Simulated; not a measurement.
# PaH2 (ThH2 type): a single-point run

Aim: a sound single-point run of PaH2 (ThH2 type). The structure is shown as the input types it.

Method: DFT PBEsol, scalar-relativistic, plane waves, PAW.

1 further run of the same task is left out (it didn't finish).

### 1 Starting point

Symmetry: I4/mmm, No. 139, tetragonal system. The conventional cell has a = 4.007 Å, b = 4.007 Å, c = 3.986 Å, α = 90.00°, β = 90.00°, γ = 90.00°. Pa (site symmetry 4/mmm) is surrounded by 8 H at 2.24 Å. H (site symmetry -4m2) has 2 H at 1.99 Å and 4 Pa at 2.24 Å as nearest neighbours.

Structure file:

```
CELL_PARAMETERS angstrom
-2.00336 2.00336 1.99287
2.00336 -2.00336 1.99287
2.00336 2.00336 -1.99287
ATOMIC_POSITIONS crystal
Pa 0.00000 0.00000 0.00000
H 0.75000 0.25000 0.50000
H 0.25000 0.75000 0.50000
```

### 2 Input and run

File input.yaml:

```yaml
crystal:
  lattice:
    - [-2.0033585795, 2.0033585795, 1.9928655571]
    - [2.0033585795, -2.0033585795, 1.9928655571]
    - [2.0033585795, 2.0033585795, -1.9928655571]
  atoms:
    - { symbol: Pa, position: [0.0, 0.0, 0.0], spin: 2.0 }
    - { symbol: H, position: [0.75, 0.25, 0.5] }
    - { symbol: H, position: [0.25, 0.75, 0.5] }
basis:
  ecutwfc: "120 eV"
  ecutrho_ratio: 4
kpoints:
  mp_grid: { grid: [12, 12, 12] }
hamiltonian:
  xc: pbesol
scf:
  occupations: { method: gaussian, width: 0.05 }
  max_iter: 80
output:
  forces: true
  stress: true
magnetization:
  spin_polarized: true
```

Launch:

```bash
> dft run input.yaml --threads 4 --pin off --max-ram 4096MiB --backend cpu --events-out ev --progress --plain --runs-dir out
```

What it wrote:

```text
Warning: basis.ecutwfc = 120 eV is below the records' recommended 420 eV, and the density's cutoff is lower with it unless basis.ecutrho_ratio is high enough to keep the records' density cutoff: compare with a run at a higher cutoff
Warning: basis.ecutrho_ratio = 4 (ecutrho = 480 eV) is below the records' recommended 1680 eV
Warning: RAYON_NUM_THREADS=4 ignored (pool sized by the plan → 4); use --threads N
band count auto-derived: 17 (N_el = 15.0; filled up to band 8; 13 by the electrons, moments and atoms)
Engine: dft, aarch64-unknown-linux-gnu
Pseudopotentials: kind: paw
Pseudopotential: Pa, paw, valence charge 13, recommended cutoff 420 eV (normal), Pa.paw
Pseudopotential: H, paw, valence charge 1, recommended cutoff 420 eV (normal), H.paw
Functional definition: PBEsol
  exchange = pbesol_x
  correlation = pbesol_c
Crystal: 3 atoms, lattice volume = 31.993 Å³
Basis set: ecut = 120 eV, 87 PW (Γ), exchange–correlation on 30×30×30 points (8 copies of the dense FFT grid, shifted against one another)
Bands: 17, of which v1, the nominal top of the filled ones, is band 8 counted from 1 (7 counted from 0)
Symmetry: 16 space group operations
Space group: I4/mmm (ITA 139), of the structure as read, at distance tolerance 3.2e-5 Å
Magnetic group: BNS 139.531 (UNI 1191), of the structure as read, at distance tolerance 3.2e-5 Å
k-points: 163 of 1728
Non-local potential: Pa, projectors of the file, l = 0: 3, l = 1: 2, l = 2: 2, l = 3: 3
Non-local potential: H, projectors of the file, l = 0: 2, l = 1: 1
PAW form: soft (Blöchl's): semilocal exchange-correlation on the pseudo side does not see the compensation charge
PAW frozen core: Pa, regenerated for the run's functional, and the local potential with it (the file was generated under x = pbe(κ = 0.804, μ = 0.2195149727645171), c = pbe(β = 0.06672455060314922))
PAW one-centre angular grid: Pa, 590 points (default); XC on 64 Gauss nodes
PAW one-centre angular grid: H, 110 points (default); XC on 64 Gauss nodes
Initial density: superposition of atomic densities (chi_scale 0.1, normalization cell, long waves kept (reshape's long-wave potential 0.00 eV rms))
Starting moments: Σ|m| = 2 μB on 1 of 3 sites
Initial wavefunctions: pseudopotential atomic-orbital guess
Functional: x = pbesol(κ = 0.804, μ = 0.12345679012345678), c = pbesol(β = 0.046)
SCF iter   1: F=—  HF=-13487.272305 eV  |F-HF|=—  |Δ(HF+E_count)|=         —  Δρ=1.11e-1 (↑1.11e-1 ↓4.02e-2)  dr2=7.26e0  dr2_m=9.22e-1  M=0.316 μB ∫|m|=0.329 μB  β_m=0.30  ethr=3.10e-3  ⟨swp⟩=5.0  Hψ=24201  notcnv=0  defer=2
Mixer restart at iter 1: flushing history
preconditioner: auto → Kerker (q_TF=auto, 2.405 Å⁻¹)  [metal: Δε(μ)=0.004 eV  Ē_g=15.886 eV  σ=0.050 eV  W_gap=0.05  n_scr=12 (ndim 8)  ℏωp=23.7 eV  f_vac=0.000  D(μ)=1.22/eV (n_scr^D=12)]
spin=Collinear: Kerker preconditioning applied to the charge; magnetization (m = ρ↑ − ρ↓) channel mixes plain (no charge-response kernel on spin).
SCF iter   2: F=—  HF=-13488.400521 eV  |F-HF|=—  |Δ(HF+E_count)|=    1.13e0  Δρ=8.18e-2 (↑8.18e-2 ↓2.94e-2)  dr2=4.16e0  dr2_m=4.71e-1  M=0.232 μB ∫|m|=0.245 μB  β_m=0.65  ethr=3.10e-3  ⟨swp⟩=2.9  Hψ=12090  notcnv=0  defer=1135
SCF iter   3: F=—  HF=-13489.628296 eV  |F-HF|=—  |Δ(HF+E_count)|=    1.23e0  Δρ=7.18e-3 (↑3.95e-3 ↓7.18e-3)  dr2=1.99e-2  dr2_m=2.16e-3  M=0.021 μB ∫|m|=0.027 μB  β_m=0.82  ethr=3.10e-3  ⟨swp⟩=2.7  Hψ=10515  notcnv=0  defer=1135
SCF iter   4: F=—  HF=-13489.623478 eV  |F-HF|=—  |Δ(HF+E_count)|=   4.82e-3  Δρ=1.04e-3 (↑1.04e-3 ↓1.03e-3)  dr2=1.49e-3  dr2_m=5.22e-5  M=0.011 μB ∫|m|=0.012 μB  β_m=0.89  ethr=1.33e-4  ⟨swp⟩=2.6  Hψ=11476  notcnv=0  defer=1091
SCF iter   5: F=—  HF=-13489.623150 eV  |F-HF|=—  |Δ(HF+E_count)|=   3.28e-4  Δρ=2.54e-4 (↑2.54e-4 ↓2.30e-4)  dr2=3.77e-5  dr2_m=3.39e-6  M=0.003 μB ∫|m|=0.003 μB  β_m=0.94  ethr=9.96e-6  ⟨swp⟩=2.0  Hψ=8420  notcnv=0  defer=1092
SCF iter   6: F=—  HF=-13489.623007 eV  |F-HF|=—  |Δ(HF+E_count)|=   1.43e-4  Δρ=3.70e-5 (↑3.70e-5 ↓3.15e-5)  dr2=8.60e-7  dr2_m=1.19e-7  M=0.000 μB ∫|m|=0.001 μB  β_m=0.97  ethr=2.51e-7  ⟨swp⟩=2.0  Hψ=6494  notcnv=0  defer=1092
SCF iter   7: F=—  HF=-13489.623007 eV  |F-HF|=—  |Δ(HF+E_count)|=   1.50e-7  Δρ=4.05e-6 (↑3.48e-6 ↓4.05e-6)  dr2=1.14e-8  dr2_m=1.42e-9  M=0.000 μB ∫|m|=0.000 μB  β_m=0.99  ethr=5.73e-9  ⟨swp⟩=2.6  Hψ=7305  notcnv=0  defer=1092
iter 8 did not close the SCF: its close was put off for a magnetic moment that had not settled (scf_convergence_deferred on its scf_iter line)
SCF iter   8: F=-13489.623007 eV  HF=-13489.623007 eV  |F-HF|=4.73e-11  |Δ(HF+E_count)|=   1.28e-9  Δρ=6.80e-7 (↑6.80e-7 ↓6.46e-7)  dr2=4.13e-10  dr2_m=2.62e-11  M=0.000 μB ∫|m|=0.000 μB  β_m=0.99  ethr=7.61e-11  ⟨swp⟩=1.4  Hψ=13787  notcnv=0
SCF iter   9: F=-13489.623007 eV  HF=-13489.623007 eV  |F-HF|=1.82e-12  |Δ(HF+E_count)|=  1.64e-11  Δρ=7.89e-8 (↑7.89e-8 ↓7.53e-8)  dr2=7.84e-12  dr2_m=5.08e-14  M=0.000 μB ∫|m|=0.000 μB  ethr=2.75e-12  ⟨swp⟩=1.0  Hψ=12853  notcnv=0
SCF 1 converged in 9 iterations: F = -13489.623007 eV  dr2 = 7.84e-12
WARN: the starting moments were not kept: the SCF closed with an absolute magnetisation of 3.8e-7 μB, where they sum to 2 μB in size (1 site). That is at most 0.1 of that sum. Measured as dr2_m measures the in/out step, that magnetisation stands 1.3e-14 eV from none, at or under the dr2_threshold of 1.0e-7 eV: it is no larger than a step whose dr2_m would equal this threshold. The system may hold no moment; this SCF shows only that its start led to no more than that. To try another start: raise the starting moments (crystal.atoms[].spin, magnetization.per_species, magnetization.initial_magnetization, or on a non-collinear deck that types none of these the spinor_matrix: blocks that start its atoms; where the total moment is fixed, keep their sum and leave initial_magnetization as it is; typed ones take the place of any that the run laid by itself, positive ones on a crystal's lanthanoids without a Hubbard term where scf.initial_density.shell_occupations: [] is typed) or, if the notice of its spin-set hold's release reads "site moments contracting" or "site moments show no strong build", lengthen the hold (scf.mixing.spin_hold: { on: { confirm: 4 } }). Each may lead to a state that holds a moment. A second SCF, from the converged charge density, with the starting moments and any scf.initial_density.shell_occupations laid on it anew, would have followed, and was not run: the deck does not ask for one (magnetization.retry_lost_moments is false, the default). To let it run, set magnetization.retry_lost_moments: true and run the deck again, where that key's refused combinations let it; where memory then withholds it, that run's warning says so.
SCF converged after 9 iterations
Magnetization: 0.0000 μB (7.5000 up, 7.5000 down)
Absolute magnetization: 0.0000 μB (∫|ρ↑−ρ↓|, with the PAW one-centre terms)
Spin contamination: 0.0000 ħ² per cell (⟨S²⟩ above its minimum at these occupations)
Per-site moments (μB) at R_I (Å): [(3.501781746551404e-8, 0.9229611572241581), (-9.31089344415704e-10, 0.82205704230375), (-9.31089344415704e-10, 0.82205704230375)]
Free energy (F): -13489.623007 eV
Harris-Foulkes:  -13489.623007 eV  (|F-HF|=1.82e-12)
Internal energy: -13489.621617 eV  (E = F + TS)
E sigma→0 (E₀):  -13489.622312 eV
Entropy (-TS):   -0.001389 eV (-0.463 meV/atom)
Fermi energy:    17.839641 eV
--- Per-component energies (eV) ---
  E_band       = 18.117836
  E_kinetic    = 277.393224
  E_local      = -308.995777  (includes V_loc(G=0)·N_el)
  E_nonlocal   = 168.851069
  E_hartree    = 89.100089
  E_xc         = -262.212913
  E_vxc        = -214.499750  (∫ρ·V_xc dr)
  E_paw        = -12264.828760  (= ΣΔE_a)
  E_vpaw       = -82.813166  (= ΣTr[D̂ρ^β])
  E_aug_tail   = -0.017947  (compensation charges beyond the density's cutoff)
  E_ewald      = -1189.068365
  E_core_change = 0.157762  (= ΣΔE_core)
  E_smearing   = -0.001389  (= −TS)
  E_closure    = -0.000000  (closes the sum)
  Σ components = -13489.623007   (vs F -13489.623007, Δ=0.00e0)
--- Forces (eV/Å), atoms counted from 1 ---
  atom   1  Pa     0.00000000     0.00000000     0.00000000
  atom   2  H     -0.00000000     0.00000000    -0.00000000
  atom   3  H      0.00000000     0.00000000     0.00000000
  max |Σ_I F_I| component: 9.86e-32 eV/Å
--- Stress (GPa, compression-positive) ---
       16.771193       0.000000       0.000000
        0.000000      16.771193      -0.000000
        0.000000      -0.000000      16.687350
  P = ⅓ Tr σ = 16.7432 GPa (167.432 kbar)
```

Wall time 2 s (4 threads of Arm Neoverse N1, shared host); peak memory 0.31 GiB.

### 3 Can this be trusted?

The program finished normally, with warnings (cutoff below recommended, seeded moment not kept). It gives a pressure of 17 GPa, which is large; a structure far from rest gives such values too, whatever the setting.

Look at the input: basis.ecutwfc is 120 eV. The cutoff lies far under what these potentials need. The potentials' recommended cutoff is 420 eV.

The test: set basis.ecutwfc to 420.

### 4 Second run, to compare

Besides the cure, the input differs in starting moments or positions, scf.max_iter, kpoints.band_path, scf.lower_state_search, scf.n_extra_bands, output requests, the start file.

File input.yaml:

```yaml
crystal:
  lattice:
    - [-2.0033585795, 2.0033585795, 1.9928655571]
    - [2.0033585795, -2.0033585795, 1.9928655571]
    - [2.0033585795, 2.0033585795, -1.9928655571]
  atoms:
    - { symbol: Pa, position: [0.0, 0.0, 0.0], spin: 0.05 }
    - { symbol: H, position: [0.75, 0.25, 0.5] }
    - { symbol: H, position: [0.25, 0.75, 0.5] }
basis:
  ecutwfc: 420
  ecutrho_ratio: 4
kpoints:
  mp_grid: { grid: [12, 12, 12] }
  band_path:
    path:
      - [[0.0, 0.0, 0.0], [0.0, 0.0, 0.5], [-0.5, 0.5, 0.5], [0.0, 0.0, 0.0], [0.497388, 0.497388, -0.497388]]
      - [[-0.497388, 0.502612, 0.497388], [-0.5, 0.5, 0.5]]
      - [[0.0, 0.0, 0.5], [0.25, 0.25, 0.25], [0.0, 0.5, 0.0], [0.0, 0.0, 0.0]]
    npoints: 14
hamiltonian:
  xc: pbesol
scf:
  occupations: { method: gaussian, width: 0.05 }
  lower_state_search: "off"
  n_extra_bands: 18
output:
  forces: true
  stress: true
  eigenvalues: true
  populations: true
  hubbard: { sites: [{ species: Pa, l: f }] }
  dos: { projected: true, de: 0.02, nscf_kmesh: { grid: [18, 18, 18] } }
  bader: false
  write_density: true
  write_potential: true
  elf: true
  volumetric_format: npy
magnetization:
  spin_polarized: true
checkpoint:
  read: start.run
  write: ck
  compress: false
  write_wavefunctions: false
  write_every: 100000
```

Launch:

```bash
> dft run input.yaml --threads 4 --pin off --max-ram 4096MiB --backend cpu --events-out ev --progress --plain --runs-dir out
```

Excerpt of the output:

```text
[...]
Basis set: ecut = 420 eV, 627 PW (Γ), exchange–correlation on 48×48×48 points (8 copies of the dense FFT grid, shifted against one another)
[...]
Magnetic group: BNS 139.531 (UNI 1191), of the structure as read, at distance tolerance 3.2e-5 Å
k-points: 163 of 1728
[...]
SCF iter   1: F=—  HF=-13499.100461 eV  |F-HF|=—  |Δ(HF+E_count)|=         —  Δρ=1.75e-7 (↑1.75e-7 ↓1.75e-7)  dr2=3.79e-11  dr2_m=4.87e-16  M=0.000 μB ∫|m|=0.000 μB  β_m=0.30  ethr=6.50e-8  ⟨swp⟩=3.1  Hψ=67569  notcnv=0
[...]
preconditioner: auto → Kerker (q_TF=auto, 2.405 Å⁻¹)  [metal: Δε(μ)=0.025 eV  Ē_g=19.541 eV  σ=0.050 eV  W_gap=0.27  n_scr=12 (ndim 8)  ℏωp=23.7 eV  f_vac=0.000  D(μ)=2.36/eV (n_scr^D=18)]
[...]
SCF iter   2: F=-13499.100461 eV  HF=-13499.100461 eV  |F-HF|=1.09e-11  |Δ(HF+E_count)|=   4.70e-8  Δρ=1.12e-7 (↑1.12e-7 ↓1.10e-7)  dr2=1.56e-11  dr2_m=2.89e-16  M=0.000 μB ∫|m|=0.000 μB  ethr=1.00e-12  ⟨swp⟩=9.2  Hψ=33928  notcnv=0
[...]
SCF converged after 2 iterations
Magnetization: 0.0000 μB (7.5000 up, 7.5000 down)
[...]
Free energy (F): -13499.100461 eV
[...]
E sigma→0 (E₀):  -13499.098986 eV
[...]
Fermi energy:    16.188782 eV
[...]
  P = ⅓ Tr σ = -0.0000 GPa (-0.000 kbar)
[...]
```

Run time: 17 s. Hardware: 4 threads of Arm Neoverse N1, shared host; peak memory 0.67 GiB.

Axes a, b and c in the maps are those of this run's conventional cell (a, b, c = 4.007, 4.007, 3.986 Å).

Density in a lattice plane of the grid's cell (edges 4.01 and 3.99 Å, at 0.000 of the third edge), which holds Pa and H.

Ten even steps from '0' (0.12 e/Å³) to '9' (2.10 e/Å³):
```
999875310000000001357899
999875211011111011257899
998753211112221111235789
766432111134643111123466
333211001246864210011233
111100001134643110000111
000000000112221100000000
000000000001110000000000
000000000000000000000000
000000000000000000000000
000000000000000000000000
000000000001110000000000
000000000112221100000000
111100001134643110000111
333211001246864210011233
766432111134643111123466
998753211112221111235789
999875211011111011257899
999875310000000001357899
999886310000000001368899
```
Columns run along the first of these edges and rows up along the second, over one cell in 24 and 20 even steps from the bottom left corner. Atoms in the plane (fractional): Pa at (0.00, 0.00), H at (0.50, 0.75), H at (0.50, 0.25).

ELF in the same plane.

Ten even steps from ' ' (0.00) to '@' (1.00):
```
    ::==****++::....::------::....::++****==::  
..::==**##**==::::--++**##**++--::::==**##**==::
++**######**--::--++%%@@@@@@%%++--::--**######**
########**==::::++##@@@@@@@@@@##++::::==**######
******++==::::--**%%@@@@@@@@@@%%**--::::==++****
==----::::::::==**%%@@@@@@@@@@%%**==::::::::----
::::::::::::::==++##%%@@@@@@%%##++==::::::::::::
....::::::::----==++**######**++==----::::::::..
::::::--------------------------------------::::
::::------------::::::::::::::::::------------::
::::::--------------------------------------::::
....::::::::----==++**######**++==----::::::::..
::::::::::::::==++##%%@@@@@@%%##++==::::::::::::
==----::::::::==**%%@@@@@@@@@@%%**==::::::::----
******++==::::--**%%@@@@@@@@@@%%**--::::==++****
########**==::::++##@@@@@@@@@@##++::::==**######
++**######**--::--++%%@@@@@@%%++--::--**######**
..::==**##**==::::--++**##**++--::::==**##**==::
    ::==****++::....::------::....::++****==::  
    ..--****++::........::........::++****--..  
```
Columns run along the first of these edges and rows up along the second, over one cell in 24 and 20 even steps from the bottom left corner. Atoms in the plane (fractional): Pa at (0.00, 0.00), H at (0.50, 0.75), H at (0.50, 0.25).

Both are smooth fields of the valence electrons: close to the nuclei they are not physical.

Maxima of ELF outside the ion cores: 1.00 at H.

```csv
run,ending,energy change,pressure (GPa),gap (eV),force (eV/Å),cycles,time
first try,converged,+3.16 eV/atom,16.7,0.00,0.00,9,2 s
second try,converged,0,0.0,0.00,0.00,-,17 s
```

### 5 Outcome

| quantity | value |
| --- | --- |
| first try | converged, 9 SCF cycles |
| fault in the input | cutoff far too low |
| second try | converged, 2 SCF cycles |
| energy (zero set by the potentials) | -13499.1005 eV |
| pressure | 0.00 GPa |
| gap on the mesh | none (metal on this mesh) |
| largest force | 0.000 eV/Å |

In words: Both runs converge, but the first lies +3.16 eV/atom from the second; on mending, the pressure goes from 16.7 to 0.0 GPa. The second, on usual settings, is the one to trust of the two, though its own convergence isn't tested here.
